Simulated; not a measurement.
# F3HOSi: molecular dynamics, part 2 of 2

The plan is to follow the molecule's vibrations and see whether its bonds hold. The start is relaxed first. Runs: 250 steps of 0.5 fs under a Nosé-Hoover thermostat at 1000 K; 250 steps of 0.25 fs under a Nosé-Hoover thermostat at 100 K. SMILES of the start: O[Si](F)(F)F.

RKS BLYP-D4/def2-SVP. Earlier steps stand in the parts before.

### Step 8. Run 2

250 steps of 0.25 fs under a Nosé-Hoover thermostat at 100 K, starting from the last frame of an earlier run, with new velocities.

Contents of input.yaml:

```yaml
crystal:
  periodic: [false, false, false]
  atoms:
    - { symbol: Si, position_ang: [0.100566, -0.099583, 0.014474] }
    - { symbol: O, position_ang: [-0.221986, 0.019387, 1.773593] }
    - { symbol: H, position_ang: [-0.100049, -0.749052, 2.392542] }
    - { symbol: F, position_ang: [1.585132, 0.105443, -0.559605] }
    - { symbol: F, position_ang: [-0.792364, 1.126791, -0.560282] }
    - { symbol: F, position_ang: [-0.849261, -1.204428, -0.672268] }
basis:
  gaussian: { orbitals: def2-SVP }
hamiltonian:
  xc: blyp
  dispersion: d4
md:
  timestep: 0.25
  n_steps: 250
  ensemble: nvt_nose_hoover
  temperature: 100.0
  initial_velocities: maxwell_boltzmann
  seed: 362063
  nose_hoover: { tau: 100.0, chain_length: 1 }
```

Launch:

```bash
$ dft run input.yaml --threads 2 --pin off --max-ram 3072MiB --backend cpu --events-out ev --progress --plain --runs-dir out
```

Output, cut to the lines that bear on the results:

```text
Warning: RAYON_NUM_THREADS=2 ignored (pool sized by the plan → 2); use --threads N
[...]
Functional definition: BLYP
[...]
841 factors; their error is unknown
[...]
mean field -18085.31228620 eV, -664.6229678530 hartree, gradient 2.9e-5 eV, S^2 0.000000; 0 other end points of the search recorded, 0 dependent functions left out
[...]
reference -18085.31252529 eV, -664.6229766394 hartree; 25, 25 occupied and 54, 54 virtual orbitals, 841 factors
md step     0: t =     0.00 fs  T =   100.0 K  F+E_penalty+E_count = -18085.54683403 eV  E_kin = 0.051704 eV  conserved = -18085.49513003 eV  (27 SCF iters)
[...]
md step    18: t =     4.50 fs  T =   415.6 K  F+E_penalty+E_count = -18085.71024135 eV  E_kin = 0.214869 eV  conserved = -18085.49515705 eV  (28 SCF iters)
[...]
md step    36: t =     9.00 fs  T =   966.8 K  F+E_penalty+E_count = -18086.00151946 eV  E_kin = 0.499877 eV  conserved = -18085.49525526 eV  (26 SCF iters)
[...]
md step    54: t =    13.50 fs  T =  1006.8 K  F+E_penalty+E_count = -18086.04850353 eV  E_kin = 0.520543 eV  conserved = -18085.49523391 eV  (25 SCF iters)
[...]
md step    72: t =    18.00 fs  T =   908.3 K  F+E_penalty+E_count = -18086.03751424 eV  E_kin = 0.469609 eV  conserved = -18085.49514502 eV  (26 SCF iters)
md step    73: t =    18.25 fs  T =   923.7 K  F+E_penalty+E_count = -18086.04821041 eV  E_kin = 0.477613 eV  conserved = -18085.49515726 eV  (26 SCF iters)
md step    74: t =    18.50 fs  T =   941.3 K  F+E_penalty+E_count = -18086.06009437 eV  E_kin = 0.486706 eV  conserved = -18085.49517116 eV  (26 SCF iters)
```

### Step 9. More of the same log: dynamics from the last frame of an earlier run

The log, continued, cut to the lines that bear on the results:

```text
md step    75: t =    18.75 fs  T =   960.6 K  F+E_penalty+E_count = -18086.07294368 eV  E_kin = 0.496656 eV  conserved = -18085.49518565 eV  (26 SCF iters)
[...]
md step    99: t =    24.75 fs  T =  1262.7 K  F+E_penalty+E_count = -18086.33903585 eV  E_kin = 0.652852 eV  conserved = -18085.49531414 eV  (25 SCF iters)
[...]
md step   123: t =    30.75 fs  T =   650.8 K  F+E_penalty+E_count = -18086.15218303 eV  E_kin = 0.336508 eV  conserved = -18085.49522168 eV  (26 SCF iters)
[...]
md step   147: t =    36.75 fs  T =   263.2 K  F+E_penalty+E_count = -18086.01403646 eV  E_kin = 0.136104 eV  conserved = -18085.49523925 eV  (23 SCF iters)
[...]
md step   170: t =    42.50 fs  T =   263.8 K  F+E_penalty+E_count = -18086.05351673 eV  E_kin = 0.136415 eV  conserved = -18085.49527808 eV  (27 SCF iters)
md step   171: t =    42.75 fs  T =   262.8 K  F+E_penalty+E_count = -18086.05475133 eV  E_kin = 0.135855 eV  conserved = -18085.49527535 eV  (27 SCF iters)
```

### Step 10. More of the same log: dynamics from the last frame of an earlier run

Output, continued, cut to the lines that bear on the results:

```text
md step   172: t =    43.00 fs  T =   261.3 K  F+E_penalty+E_count = -18086.05577550 eV  E_kin = 0.135091 eV  conserved = -18085.49527232 eV  (27 SCF iters)
[...]
md step   191: t =    47.75 fs  T =   193.9 K  F+E_penalty+E_count = -18086.05202159 eV  E_kin = 0.100245 eV  conserved = -18085.49526807 eV  (26 SCF iters)
[...]
md step   210: t =    52.50 fs  T =   179.6 K  F+E_penalty+E_count = -18086.06744242 eV  E_kin = 0.092882 eV  conserved = -18085.49524299 eV  (19 SCF iters)
[...]
md step   229: t =    57.25 fs  T =   355.0 K  F+E_penalty+E_count = -18086.19440428 eV  E_kin = 0.183560 eV  conserved = -18085.49528730 eV  (23 SCF iters)
[...]
md step   248: t =    62.00 fs  T =   387.0 K  F+E_penalty+E_count = -18086.26694209 eV  E_kin = 0.200085 eV  conserved = -18085.49530198 eV  (27 SCF iters)
md step   249: t =    62.25 fs  T =   382.7 K  F+E_penalty+E_count = -18086.26768058 eV  E_kin = 0.197872 eV  conserved = -18085.49530202 eV  (26 SCF iters)
[...]
md step   250: t =    62.50 fs  T =   378.3 K  F+E_penalty+E_count = -18086.26830551 eV  E_kin = 0.195572 eV  conserved = -18085.49530274 eV  (27 SCF iters)
Total energy: -18086.26854423 eV, -664.6581096873 hartree
Atom 0 at    -0.050626    -0.000061    -0.019272 Å, force     0.284014    -0.720821     1.453579 eV/Å
Atom 1 at    -0.110733    -0.060496     1.623382 Å, force    -0.238291     0.009855     0.244076 eV/Å
Atom 2 at    -0.317437    -0.917047     2.054232 Å, force     0.091836     0.313697    -0.271957 eV/Å
Atom 3 at     1.463652    -0.001854    -0.501425 Å, force     0.953951     0.255751    -0.483928 eV/Å
Atom 4 at    -0.732162     1.343137    -0.529458 Å, force    -0.458402     0.344235    -0.388816 eV/Å
Atom 5 at    -0.646634    -1.384414    -0.566940 Å, force    -0.633109    -0.202717    -0.552955 eV/Å
Dipole moment:    -0.148418    -0.244665     0.230324 e Å
```

Run time: 4.4 min. Hardware: 2 threads of Arm Neoverse V1, shared host; peak memory 0.14 GiB.

### Step 11. The trajectory

The trajectory, every 13 steps (energies from step 0):

| time (fs) | T (K) | potential energy change (meV/atom) | conserved energy change (meV/atom) |
| --- | --- | --- | --- |
| 0.0 | 100 | 0.0 | 0.00 |
| 3.2 | 278 | -15.3 | 0.00 |
| 6.5 | 688 | -50.9 | -0.02 |
| 9.8 | 1029 | -81.6 | -0.03 |
| 13.0 | 1030 | -85.0 | -0.02 |
| 16.2 | 880 | -76.6 | 0.00 |
| 19.5 | 1024 | -94.7 | -0.02 |
| 22.8 | 1265 | -124.7 | -0.03 |
| 26.0 | 1181 | -130.0 | -0.03 |
| 29.2 | 835 | -112.3 | -0.02 |
| 32.5 | 482 | -90.4 | -0.02 |
| 35.8 | 282 | -78.3 | -0.01 |
| 39.0 | 244 | -78.7 | -0.02 |
| 42.2 | 264 | -84.2 | -0.02 |
| 45.5 | 240 | -85.9 | -0.03 |
| 48.8 | 174 | -83.3 | -0.02 |
| 52.0 | 171 | -85.6 | -0.02 |
| 55.2 | 281 | -98.5 | -0.03 |
| 58.5 | 391 | -113.3 | -0.03 |
| 61.8 | 391 | -119.9 | -0.03 |
| 62.5 | 378 | -120.2 | -0.03 |

time (fs), T (K) and a bar:
```
      0.0        100 
      2.8        236 ###
      5.5        552 ############
      8.2        892 ####################
     10.8       1077 #########################
     13.5       1007 #######################
     16.2        880 ####################
     19.0        981 #######################
     21.8       1205 ############################
     24.5       1273 ##############################
     27.2       1069 #########################
     30.0        739 ################
     32.5        482 ##########
     35.2        299 #####
     38.0        250 ####
     40.8        256 ####
     43.5        258 ####
     46.2        229 ###
     49.0        170 ##
     51.8        168 ##
     54.2        238 ####
     57.0        347 ######
     59.8        408 ########
     62.5        378 #######
```

### Step 12. Frames from the trajectory

Extended XYZ, with forces in eV/Å:

```xyz
6
time_fs=7.8 T=837 dE=-0.3845
Si    0.078   -0.081    0.050   -2.163    0.856    0.597
O    -0.195    0.004    1.712    0.751   -0.657   -0.852
H    -0.196   -0.775    2.323    0.124    0.453   -0.662
F     1.559    0.094   -0.558    0.133   -0.511    0.445
F    -0.776    1.141   -0.565    0.333    0.993    0.220
F    -0.823   -1.221   -0.665    0.822   -1.134    0.252
6
time_fs=15.5 T=907 dE=-0.4669
Si    0.016   -0.046    0.087    0.624   -0.282   -5.351
O    -0.143   -0.017    1.620   -0.093   -0.434    4.067
H    -0.222   -0.839    2.140    0.035    0.211    0.055
F     1.535    0.069   -0.543   -0.822   -0.395    0.805
F    -0.752    1.185   -0.564   -0.338    1.241   -0.076
F    -0.774   -1.270   -0.650    0.593   -0.340    0.499
6
time_fs=23.5 T=1286 dE=-0.7753
Si   -0.036   -0.017    0.035    1.054   -0.767   -1.089
O    -0.093   -0.045    1.642   -0.161    0.053    1.016
H    -0.234   -0.912    2.055   -0.015   -0.091    0.168
F     1.491    0.032   -0.507   -0.084   -0.044    0.118
F    -0.738    1.265   -0.565   -0.659    1.007   -0.263
F    -0.710   -1.329   -0.622   -0.135   -0.158    0.050
6
time_fs=31.2 T=598 dE=-0.5856
Si   -0.062   -0.005   -0.033   -0.199    0.011    3.206
O    -0.058   -0.070    1.701   -0.270    0.826   -2.374
H    -0.242   -0.955    2.039   -0.132   -0.501    0.145
F     1.454    0.000   -0.474    1.327    0.238   -0.691
F    -0.743    1.357   -0.571   -0.115   -0.478    0.071
F    -0.658   -1.383   -0.597   -0.612   -0.095   -0.357
6
time_fs=39.0 T=244 dE=-0.4723
Si   -0.085    0.004   -0.038    0.177    0.188    2.380
O    -0.041   -0.082    1.688   -0.484    0.850   -2.163
H    -0.257   -0.972    1.997   -0.145   -0.464    0.174
F     1.454   -0.020   -0.463    0.659    0.387   -0.641
F    -0.750    1.422   -0.575    0.341   -1.660    0.420
F    -0.631   -1.430   -0.585   -0.547    0.699   -0.170
6
time_fs=47.0 T=212 dE=-0.5105
Si   -0.098    0.014   -0.001    1.375   -0.351   -1.273
O    -0.047   -0.080    1.619   -0.615    0.388    0.645
H    -0.281   -0.960    1.957   -0.055   -0.173    0.217
F     1.472   -0.026   -0.471   -0.616    0.457   -0.227
F    -0.747    1.430   -0.567    0.306   -1.694    0.500
F    -0.624   -1.448   -0.579   -0.395    1.372    0.139
6
time_fs=54.8 T=260 dE=-0.5761
Si   -0.085    0.015    0.007    1.398   -0.879   -2.274
O    -0.074   -0.073    1.588   -0.543    0.038    2.342
H    -0.301   -0.934    1.986    0.037    0.136    0.030
F     1.471   -0.019   -0.485   -0.395    0.407   -0.176
F    -0.738    1.393   -0.547   -0.078   -0.726    0.100
F    -0.630   -1.427   -0.571   -0.418    1.024   -0.022
6
time_fs=62.5 T=378 dE=-0.7215
Si   -0.051    0.000   -0.019    0.284   -0.721    1.454
O    -0.111   -0.060    1.623   -0.238    0.010    0.244
H    -0.317   -0.917    2.054    0.092    0.314   -0.272
F     1.464   -0.002   -0.501    0.954    0.256   -0.484
F    -0.732    1.343   -0.529   -0.458    0.344   -0.389
F    -0.647   -1.384   -0.567   -0.633   -0.203   -0.553
```

On run 2: The conserved energy strays from its start by at most 0.03 meV/atom, under 0.1 % of the mean kinetic energy, so a step of 0.25 fs is short enough over this time. The bonding pattern survives the run.

### Step 13. Outcome

The summary covers parts 1 to 2.

| quantity | value |
| --- | --- |
| relaxation of the start | 9 moves, 0.108 eV lower |
| run 1: length | 250 steps of 0.5 fs |
| run 1: temperature, first and last step | 1000 and 1288 K |
| run 1: temperature, second half | mean 1057 K, from 272 to 1828 K |
| run 1: potential energy, second half | +92 meV/atom from this run's first step |
| run 1: largest change of the conserved energy | 0.16 meV/atom |
| run 1: bonds formed or broken | 0 |
| run 2: length | 250 steps of 0.25 fs |
| run 2: temperature, first and last step | 100 and 378 K |
| run 2: temperature, second half | mean 289 K, from 162 to 598 K |
| run 2: potential energy, second half | -91 meV/atom from this run's first step |
| run 2: largest change of the conserved energy | 0.03 meV/atom |
| run 2: bonds formed or broken | 0 |

In words: Mean temperatures of the second halves: 1057 K, 289 K. No bond formed or broke in any run. A run of 62 fs with 6 atoms shows the motion but fixes no equilibrium value. The nuclei move classically, without zero-point motion, which matters most for hydrogen.
